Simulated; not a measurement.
**Sn3Bi: properties at the relaxed cell**

The task here is to estimate one member of a computed series from the others.

Method: DFT PBEsol, scalar-relativistic, plane waves, PAW.

1 further run of the same task is left out (set aside as unsound or not needed).

**The structure to begin with**

Symmetry: Pm-3m, No. 221, cubic system. Conventional cell: a = 4.795 Å, b = 4.795 Å, c = 4.795 Å, α = 90.00°, β = 90.00°, γ = 90.00°. Sn (site symmetry 4/mmm) has 8 Sn at 3.39 Å and 4 Bi at 3.39 Å as nearest neighbours. Around Bi (site symmetry m-3m) lie 12 Sn at 3.39 Å.

Coordinates:

```cif
data_structure
_symmetry_space_group_name_H-M 'Pm-3m'
_symmetry_Int_Tables_number 221
_cell_length_a 4.7948
_cell_length_b 4.7948
_cell_length_c 4.7948
_cell_angle_alpha 90.000
_cell_angle_beta 90.000
_cell_angle_gamma 90.000
_cell_volume 110.23
loop_
_atom_site_label
_atom_site_type_symbol
_atom_site_symmetry_multiplicity
_atom_site_Wyckoff_symbol
_atom_site_fract_x
_atom_site_fract_y
_atom_site_fract_z
_atom_site_occupancy
Sn1 Sn 3 c 0.00000 0.50000 0.50000 1
Bi1 Bi 1 a 0.00000 0.00000 0.00000 1
```

It goes back to an entry of the Materials Project, which need not be the stable form.

This cell was relaxed beforehand with the same method: volume 27.56 Å³/atom, gap on the mesh none (metal).

The first run:

input.yaml reads:

```yaml
crystal:
  lattice:
    - [4.7947531392, 0.0, 0.0]
    - [0.0, 4.7947531392, 0.0]
    - [0.0, 0.0, 4.7947531392]
  atoms:
    - { symbol: Sn, position: [0.0, 0.5, 0.5] }
    - { symbol: Sn, position: [0.5, 0.0, 0.5] }
    - { symbol: Sn, position: [0.5, 0.5, 0.0] }
    - { symbol: Bi, position: [0.0, 0.0, 0.0] }
basis:
  ecutwfc: 420
kpoints:
  mp_grid: { grid: [10, 10, 10] }
  band_path:
    path:
      - [[0.0, 0.0, 0.0], [0.0, 0.5, 0.0], [0.5, 0.5, 0.0], [0.0, 0.0, 0.0], [0.5, 0.5, 0.5], [0.0, 0.5, 0.0]]
      - [[0.5, 0.5, 0.5], [0.5, 0.5, 0.0]]
    npoints: 14
hamiltonian:
  xc: pbesol
scf:
  occupations: { method: gaussian, width: 0.1 }
  n_extra_bands: 10
output:
  forces: true
  stress: true
  eigenvalues: true
  populations: true
  dos: { projected: true, de: 0.02, nscf_kmesh: { grid: [15, 15, 15] } }
  bader: true
  write_density: true
  write_potential: true
  elf: true
  volumetric_format: npy
```

On the command line:

```sh
$ dft run input.yaml --threads 1 --pin off --max-ram 2560MiB --backend cpu --events-out ev --progress --plain --runs-dir out
```

Steps of the session up to this table: Static run: bands, density of states and charges; Point at V/V0 = 0.97; Point at V/V0 = 1.03; Point at V/V0 = 0.94; The cell scaled to 1.06 of its volume.

One table of the session follows, with a row left open; its other results are not shown here.

It belongs to the step «Equation of state». 

```
volume (Å³/atom)  energy above the lowest point (meV/atom)  pressure (GPa)
          25.904                                      19.0            4.01
          26.731                                       4.3            1.82
          27.557                                       0.0            0.00
          28.384                                         ?               ?
          29.211                                      15.6           -2.77
```

Estimate the missing values for volume (Å³/atom) = 28.384.

Worked estimate for «energy above the lowest point (meV/atom)». A straight line through the neighbours (27.557, 0.0) and (29.211, 15.6) gives 0.0 + (15.6 − 0.0) × (28.384 − 27.557) / (29.211 − 27.557) = 7.8; a parabola fitted to 3 rows on both sides gives 3.8.

The run gave: energy above the lowest point (meV/atom): 4.3; pressure (GPa): -1.51. In «energy above the lowest point (meV/atom)» the line misses by +3.5 and the parabola by -0.5.

Cost: 5 of the runs behind this (PBEsol single point; inputs of 4 atoms) took 9.8 to 57 s of wall time each (median 12 s), on one thread of Arm Neoverse V1. The hosts were shared with other jobs. The program was a development build.
